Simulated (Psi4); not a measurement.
# BLYP/def2-SVP (core potential) run of SnCl4 (tin tetrachloride)

Aim: the energy change on altering one bond length of SnCl4 (tin tetrachloride) at BLYP/def2-SVP (core potential), from 2 runs. Input form: a Python script.

The results are computed with Psi4 1.11.

22 further runs of the same task are left out: 19 that didn't finish, 3 set aside as unsound or not needed.

## Step 1: Starting point

SnCl4: 5 atoms, total charge 0, spin state singlet. SMILES: `[Cl][Sn]([Cl])([Cl])[Cl]`. Geometry: relaxed at PBE0-D4/def2-TZVP.

Bond lengths: Cl1–Sn2 2.287 Å, Sn2–Cl3 2.287 Å, Sn2–Cl4 2.287 Å, Sn2–Cl5 2.287 Å. Angles: Cl1–Sn2–Cl3 109.5°, Cl1–Sn2–Cl4 109.5°, Cl1–Sn2–Cl5 109.5°, Cl3–Sn2–Cl4 109.5°, Cl3–Sn2–Cl5 109.5°, Cl4–Sn2–Cl5 109.5°.

## Step 2: A single-point energy at BLYP/def2-SVP (core potential)

cl4sn.xyz

```xyz
5
Cl4Sn
Cl    -1.096620    -0.161700     2.000940
Sn    -0.000010     0.000000    -0.000030
Cl     1.898840    -1.273760     0.066050
Cl    -1.361990    -0.748170    -1.678550
Cl     0.559780     2.183620    -0.388420
```

cl4sn.py

```python
import psi4

psi4.set_memory(2200000000)
psi4.set_num_threads(1)
psi4.set_output_file('psi4.out', False)

with open('cl4sn.xyz') as f:
    atoms = ''.join(f.readlines()[2:])
geom = psi4.geometry('0 1\n' + atoms + 'symmetry c1')

psi4.set_options({
    'puream': True,
    'e_convergence': 1e-09,
    'd_convergence': 1e-08,
    'scf_type': 'pk',
    'dft_radial_points': 99,
    'dft_spherical_points': 590,
})

result, w = psi4.energy("blyp/def2-SVP", return_wfn=True)
psi4.oeprop(w, "QUADRUPOLE", "MULLIKEN_CHARGES", "DIPOLE")
print(f'blyp/def2-SVP energy: {result:.10f} Eh')
```

Command:

```
$ python cl4sn.py
```

psi4.out:

```text
[...]
    !!!  WARNING: ECP capability is in beta. Please check occupations closely.  !!!
[...]
  Running in c1 symmetry.
[...]
  Nuclear repulsion =  591.733398551291884
[...]
  Multiplicity = 1
[...]
  Nalpha       = 45
  Nbeta        = 45
[...]
    Number of basis functions: 98
[...]
   @RKS iter   1: -2054.50143995125836   -8.38558e-01   4.74763e-03 DIIS/ADIIS
[...]
   @RKS iter  10: -2054.60743937201596   -5.00222e-12   2.18991e-09 DIIS
[...]
  @RKS Final Energy: -2054.60743937201596
   => Energetics <=
    Nuclear Repulsion Energy =            591.7333985512918844
    One-Electron Energy =               -4097.4575048566412079
    Two-Electron Energy =                1582.2246540905421170
    DFT Exchange-Correlation Energy =    -131.1079871572085551
    Empirical Dispersion Energy =           0.0000000000000000
    VV10 Nonlocal Energy =                  0.0000000000000000
    Total Energy =                      -2054.6074393720159605
[...]
 Multipole Moments:
 ------------------------------------------------------------------------------------
     Multipole            Electronic (a.u.)      Nuclear  (a.u.)        Total (a.u.)
 ------------------------------------------------------------------------------------
 L = 1.  Multiply by 2.5417464519 to convert [e a0] to [Debye]
 Dipole X            :         -0.0005040            0.0004616           -0.0000424
 Dipole Y            :          0.0000983           -0.0000923            0.0000060
 Dipole Z            :         -0.0014540            0.0012924           -0.0001616
 Magnitude           :                                                    0.0001672
 L = 2.  Multiply by 1.3450342976 to convert [e a0^2] to [Debye ang]
 Quadrupole XX       :       -479.0794645          423.5324527          -55.5470118
 Quadrupole XY       :         -0.0001376            0.0002354            0.0000978
[...]
  Mulliken Charges: (a.u.)
   Center  Symbol    Alpha    Beta     Spin     Total
       1    CL     8.58634  8.58634  0.00000 -0.17268
       2    SN    10.65467 10.65467  0.00000  0.69065
       3    CL     8.58633  8.58633  0.00000 -0.17266
       4    CL     8.58632  8.58632  0.00000 -0.17264
       5    CL     8.58633  8.58633  0.00000 -0.17266
   Total alpha = 45.00000, Total beta = 45.00000, Total charge = -0.00000
```

On the terminal:

```text
blyp/def2-SVP energy: -2054.6074393720 Eh
```

Wall time 8.1 s (1 thread of Intel Xeon 6975P-C (Granite Rapids), shared host); peak memory 0.86 GiB.

## Step 3: The distorted shape: energy and gradient at BLYP/def2-SVP (core potential)

run.py

```python
import psi4

psi4.set_memory('2200 MB')
psi4.set_num_threads(1)
psi4.set_output_file('run.log', False)

m = psi4.geometry("""
Cl    -0.415626     0.212387     2.840205
Sn     0.680984     0.374087     0.839235
Cl     2.579834    -0.899673     0.905315
Cl    -1.361990    -0.748170    -1.678550
Cl     1.240774     2.557707     0.450845
units angstrom
symmetry c1
no_reorient
no_com
""")

options = {'basis': 'def2-SVP', 'reference': 'rks', 'puream': True, 'e_convergence': 1e-09, 'd_convergence': 1e-08, 'scf_type': 'pk', 'dft_radial_points': 99, 'dft_spherical_points': 590}
psi4.set_options(options)

result, w = psi4.gradient("blyp", return_wfn=True)
psi4.oeprop(w, "WIBERG_LOWDIN_INDICES", "LOWDIN_CHARGES", "MAYER_INDICES", title="BLYP")
print('gradient / Eh bohr^-1')
print(result.np.round(6))
print(f'energy = {w.energy():.10f} Eh')
for k, v in sorted(psi4.core.scalar_variables().items()):
    print(f'{k:45s} {v:18.10f}')
```

Command:

```
$ python run.py
```

run.log (excerpt; [...] marks lines left out):

```text
[...]
    !!!  WARNING: ECP capability is in beta. Please check occupations closely.  !!!
[...]
  Running in c1 symmetry.
[...]
  Nuclear repulsion =  537.359501363534491
[...]
  Multiplicity = 1
[...]
  Nalpha       = 45
  Nbeta        = 45
[...]
    Number of basis functions: 98
[...]
   @RKS iter   1: -2054.42839013867069   -1.05575e+00   4.63232e-03 ADIIS/DIIS
[...]
   @RKS iter  17: -2054.53488936080157    0.00000e+00   3.65122e-09 DIIS
[...]
  @RKS Final Energy: -2054.53488936080157
   => Energetics <=
    Nuclear Repulsion Energy =            537.3595013635344912
    One-Electron Energy =               -3988.4974809787822778
    Two-Electron Energy =                1527.6063745247997758
    DFT Exchange-Correlation Energy =    -131.0032842703537312
    Empirical Dispersion Energy =           0.0000000000000000
    VV10 Nonlocal Energy =                  0.0000000000000000
    Total Energy =                      -2054.5348893608015715
[...]
 Multipole Moments:
 ------------------------------------------------------------------------------------
     Multipole            Electronic (a.u.)      Nuclear  (a.u.)        Total (a.u.)
 ------------------------------------------------------------------------------------
 L = 1.  Multiply by 2.5417464519 to convert [e a0] to [Debye]
 Dipole X            :        -93.1693184           93.9430327            0.7737142
 Dipole Y            :        -51.1799405           51.6049831            0.4250426
 Dipole Z            :       -114.8225536          115.7760080            0.9534545
 Magnitude           :                                                    1.2993731
[...]
  -Total Gradient:
     Atom            X                  Y                   Z
    ------   -----------------  -----------------  -----------------
       1        0.014051691715     0.002593324551    -0.021741085032
       2        0.032531696896     0.017882317778     0.040084803538
       3       -0.020849481555     0.015532947682     0.000798046627
       4       -0.020477660417    -0.011249013336    -0.025236795770
       5       -0.005250833138    -0.024761040745     0.006076304693
[...]
```

The script printed:

```text
gradient / Eh bohr^-1
[[ 0.014052  0.002593 -0.021741]
 [ 0.032532  0.017882  0.040085]
 [-0.020849  0.015533  0.000798]
 [-0.020478 -0.011249 -0.025237]
 [-0.005251 -0.024761  0.006076]]
energy = -2054.5348893608 Eh
CURRENT ENERGY                                  -2054.5348893608
CURRENT REFERENCE ENERGY                        -2054.5348893608
DD SOLVATION ENERGY                                 0.0000000000
DFT FUNCTIONAL TOTAL ENERGY                     -2054.5348893608
DFT TOTAL ENERGY                                -2054.5348893608
DFT VV10 ENERGY                                     0.0000000000
DFT XC ENERGY                                    -131.0032842704
GRID ELECTRONS ALPHA                               45.0000002146
GRID ELECTRONS BETA                                45.0000002146
GRID ELECTRONS TOTAL                               90.0000004293
NUCLEAR REPULSION ENERGY                          537.3595013635
ONE-ELECTRON ENERGY                             -3988.4974809788
PCM POLARIZATION ENERGY                             0.0000000000
PE ENERGY                                           0.0000000000
SCF ITERATION ENERGY                            -2054.5348893608
SCF ITERATIONS                                     17.0000000000
SCF TOTAL ENERGY                                -2054.5348893608
TWO-ELECTRON ENERGY                              1527.6063745248
XC GRID RADIAL POINTS                              99.0000000000
XC GRID SPHERICAL POINTS                          590.0000000000
XC GRID TOTAL POINTS                           272145.0000000000
```

Run time: 14 s. Hardware: 1 thread of Intel Xeon 6975P-C (Granite Rapids), shared host; peak memory 0.84 GiB.

## Step 4: Summary of results

Level: BLYP/def2-SVP (core potential).

```
                                                           quantity           value
                                          first shape: total energy  -2054.60744 Eh
                                         first shape: dipole moment          0.00 D
                                           first shape: HOMO energy        -7.81 eV
                                           first shape: LUMO energy        -3.72 eV
                                         first shape: HOMO–LUMO gap         4.08 eV
                                      distorted shape: total energy  -2054.53489 Eh
                                     distorted shape: dipole moment          3.30 D
                                       distorted shape: HOMO energy        -6.18 eV
                                       distorted shape: LUMO energy        -5.77 eV
                                     distorted shape: HOMO–LUMO gap         0.40 eV
                          distorted shape: largest force on an atom      2.809 eV/Å
energy change with the Sn2–Cl4 bond stretched from 2.287 to 3.431 Å        1.974 eV
```

With the Sn2–Cl4 bond stretched from 2.287 to 3.431 Å the energy rises by 1.97 eV (46 kcal/mol). The first shape isn't relaxed at this level, so the change isn't measured from a minimum. A restricted reference can't describe the breaking bond well at this length. Mulliken charges (first shape) run from -0.17 on Cl1 to +0.69 on Sn2; they depend strongly on the basis.
